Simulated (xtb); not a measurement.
**C3H7BF− (SMILES [BH3-]/C=C/CF): GFN2-xTB**

Aim: the vertical singlet–triplet gap of C3H7BF− at GFN2-xTB, from 2 runs. 

The calculation is run with xtb 6.7.1.

5 further runs of the same task are left out: 5 set aside as unsound or not needed.

## Step 1: Starting point

C3H7BF− has 12 atoms, charge -1, and is taken as a singlet. SMILES: `[BH3-]/C=C/CF`. Geometry: relaxed at GFN2-xTB. This is one conformer, not always the lowest.

Bond lengths: B1–C2 1.611 Å, C2–C3 1.329 Å, C3–C4 1.495 Å, C4–F5 1.408 Å, B1–H6 1.226 Å, B1–H7 1.218 Å, B1–H8 1.223 Å, C2–H9 1.096 Å, C3–H10 1.083 Å, C4–H11 1.096 Å, C4–H12 1.102 Å. Some angles: B1–C2–C3 128.1°, C2–C3–C4 124.8°, C3–C4–F5 113.3°, B1–C2–H9 116.5°, C3–C2–H9 115.4°, C2–B1–H6 107.7°, C2–B1–H7 111.8°, C2–B1–H8 108.7°, C2–C3–H10 120.6°, C4–C3–H10 114.6°.

## Step 2: Energy and forces at GFN2-xTB

in.coord

```
$coord angs
    -1.1774800     1.2847800     1.1091000  B
    -0.5154000     0.0152400     0.3705500  C
     0.5480900    -0.0078000    -0.4260600  C
     1.1506000    -1.2452900    -1.0087200  C
     1.2040000    -1.2299000    -2.4158900  F
    -1.1052700     1.0913100     2.3174200  H
    -0.6093800     2.3231500     0.8211000  H
    -2.3580700     1.3475100     0.7964200  H
    -0.9726800    -0.9598800     0.5717300  H
     1.0672000     0.9086200    -0.6795900  H
     0.5682600    -2.1377600    -0.7506700  H
     2.2001400    -1.3899800    -0.7053900  H
$end
```

The run is started by

```console
$ xtb in.coord --grad --chrg -1 --json --parallel 1 > in.out
```

What it wrote:

```text
* xtb version 6.7.1
[...]
          :  # basis functions                  27          :
[...]
          :  # electrons                        30          :
[...]
          :  Hamiltonian                  GFN2-xTB          :
[...]
          :  net charge                         -1          :
          :  unpaired electrons                  0          :
[...]
   *** convergence criteria satisfied after 13 iterations ***
[...]
         ::                     SUMMARY                     ::
         :::::::::::::::::::::::::::::::::::::::::::::::::::::
         :: total energy             -16.123123773296 Eh    ::
         :: gradient norm              0.000182317154 Eh/a0 ::
         :: HOMO-LUMO gap              4.271982273511 eV    ::
         ::.................................................::
         :: SCC energy               -16.293046630141 Eh    ::
         :: -> isotropic ES            0.155693919803 Eh    ::
         :: -> anisotropic ES          0.019756460144 Eh    ::
         :: -> anisotropic XC          0.003120425905 Eh    ::
         :: -> dispersion             -0.007955149891 Eh    ::
         :: repulsion energy           0.169922856845 Eh    ::
         :: add. restraining           0.000000000000 Eh    ::
         :: total charge              -1.000000000000 e     ::
         :::::::::::::::::::::::::::::::::::::::::::::::::::::
[...]
        15        2.0000           -0.1717376              -4.6732 (HOMO)
        16                         -0.0147452              -0.4012 (LUMO)
[...]
     #   Z          covCN         q      C6AA      α(0)
     1   5 B        3.635     0.174    19.345     7.172
     2   6 C        2.802    -0.101    30.524     9.051
     3   6 C        2.884    -0.095    30.378     9.036
     4   6 C        3.609     0.118    19.135     6.319
     5   9 F        0.781    -0.307    12.401     4.160
     6   1 H        0.911    -0.251    15.659     6.190
     7   1 H        0.916    -0.260    16.663     6.384
     8   1 H        0.913    -0.248    15.282     6.115
     9   1 H        0.924    -0.043     3.927     3.099
    10   1 H        0.925    -0.004     3.137     2.770
    11   1 H        0.924     0.015     2.812     2.622
    12   1 H        0.923     0.002     3.021     2.718
[...]
     #   Z sym  total        # sym  WBO       # sym  WBO       # sym  WBO
 ---------------------------------------------------------------------------
     1   5 B    3.633 --     7 H    0.921     8 H    0.897     2 C    0.892
                             6 H    0.892
     2   6 C    3.847 --     3 C    1.896     9 H    0.968     1 B    0.892
     3   6 C    3.944 --     2 C    1.896     4 C    1.006    10 H    0.966
     4   6 C    3.876 --     3 C    1.006    11 H    0.974    12 H    0.968
                             5 F    0.886
     5   9 F    0.948 --     4 C    0.886
     6   1 H    0.936 --     1 B    0.892
     7   1 H    0.932 --     1 B    0.921
     8   1 H    0.937 --     1 B    0.897
     9   1 H    0.998 --     2 C    0.968
    10   1 H    1.000 --     3 C    0.966
    11   1 H    1.000 --     4 C    0.974
[...]
molecular dipole:
                 x           y           z       tot (Debye)
 q only:        1.196      -1.430      -0.396
   full:        1.399      -1.797      -0.463       5.907
molecular quadrupole (traceless):
[...]
          | TOTAL ENERGY              -16.123123773296 Eh   |
          | GRADIENT NORM               0.000182317154 Eh/α |
          | HOMO-LUMO GAP               4.271982273511 eV   |
           -------------------------------------------------
[...]
```

Standard error:

```text
normal termination of xtb
```

Run time: 0.03 s. Hardware: 1 thread of Intel Xeon 6975P-C (Granite Rapids), shared host.

## Step 3: The triplet

.CHRG

```
-1
```

.UHF

```
2
```

coord

```
$coord angs
    -1.1774800     1.2847800     1.1091000  B
    -0.5154000     0.0152400     0.3705500  C
     0.5480900    -0.0078000    -0.4260600  C
     1.1506000    -1.2452900    -1.0087200  C
     1.2040000    -1.2299000    -2.4158900  F
    -1.1052700     1.0913100     2.3174200  H
    -0.6093800     2.3231500     0.8211000  H
    -2.3580700     1.3475100     0.7964200  H
    -0.9726800    -0.9598800     0.5717300  H
     1.0672000     0.9086200    -0.6795900  H
     0.5682600    -2.1377600    -0.7506700  H
     2.2001400    -1.3899800    -0.7053900  H
$end
```

The run is started by

```console
$ xtb coord --json --grad > coord.out
```

What it wrote, shortened:

```text
* xtb version 6.7.1
[...]
          :  # basis functions                  27          :
[...]
          :  # electrons                        30          :
[...]
          :  Hamiltonian                  GFN2-xTB          :
[...]
          :  net charge                         -1          :
          :  unpaired electrons                  2          :
[...]
   *** convergence criteria satisfied after 16 iterations ***
[...]
         ::                     SUMMARY                     ::
         :::::::::::::::::::::::::::::::::::::::::::::::::::::
         :: total energy             -15.945626513948 Eh    ::
         :: gradient norm              0.229171929016 Eh/a0 ::
         :: HOMO-LUMO gap              4.990578535403 eV    ::
         ::.................................................::
         :: SCC energy               -16.115549370793 Eh    ::
         :: -> isotropic ES            0.151917917070 Eh    ::
         :: -> anisotropic ES          0.015816125407 Eh    ::
         :: -> anisotropic XC          0.001602005723 Eh    ::
         :: -> dispersion             -0.007488204418 Eh    ::
         :: repulsion energy           0.169922856845 Eh    ::
         :: add. restraining           0.000000000000 Eh    ::
         :: total charge              -1.000000000000 e     ::
         :::::::::::::::::::::::::::::::::::::::::::::::::::::
[...]
        16        1.0000            0.0119607               0.3255 (HOMO)
        17                          0.1953611               5.3160 (LUMO)
[...]
molecular dipole:
                 x           y           z       tot (Debye)
 q only:        0.672      -0.898       0.119
   full:        0.794      -1.113       0.138       3.493
molecular quadrupole (traceless):
[...]
          | TOTAL ENERGY              -15.945626513948 Eh   |
          | GRADIENT NORM               0.229171929016 Eh/α |
          | HOMO-LUMO GAP               4.990578535403 eV   |
           -------------------------------------------------
[...]
```

Standard error:

```text
normal termination of xtb
```

It took 0.029 s on 1 thread of Intel Xeon 6975P-C (Granite Rapids), shared host.

## Step 4: Outcome

Level: GFN2-xTB.

```
                                        quantity          value
                           singlet: total energy   -16.12312 Eh
                            singlet: HOMO energy       -4.67 eV
                            singlet: LUMO energy       -0.40 eV
                          singlet: HOMO–LUMO gap        4.27 eV
                      singlet: dispersion energy  -20.89 kJ/mol
               singlet: largest force on an atom     0.004 eV/Å
         singlet: mean polarisability (D4 model)     65.6 bohr³
                           triplet: total energy   -15.94563 Eh
            triplet: HOMO energy (partly filled)        0.33 eV
                            triplet: LUMO energy        5.32 eV
                      triplet: dispersion energy  -19.66 kJ/mol
               triplet: largest force on an atom     8.410 eV/Å
         triplet: mean polarisability (D4 model)     63.6 bohr³
vertical energy of the triplet above the singlet       4.830 eV
```

The method runs without spin polarisation, so open shells lack the exchange term that lowers high spin: such gaps come out too high and can have the wrong sign. At this shape the triplet lies 4.83 eV (466 kJ/mol) above the singlet. For an anion a state so high probably lies above electron detachment. Mulliken charges (triplet) run from -0.32 on F5 to +0.19 on B1. The HOMO (triplet) lies at positive energy, 0.33 eV: the electron is unbound at this level or held by a compact basis; values depend on the basis.
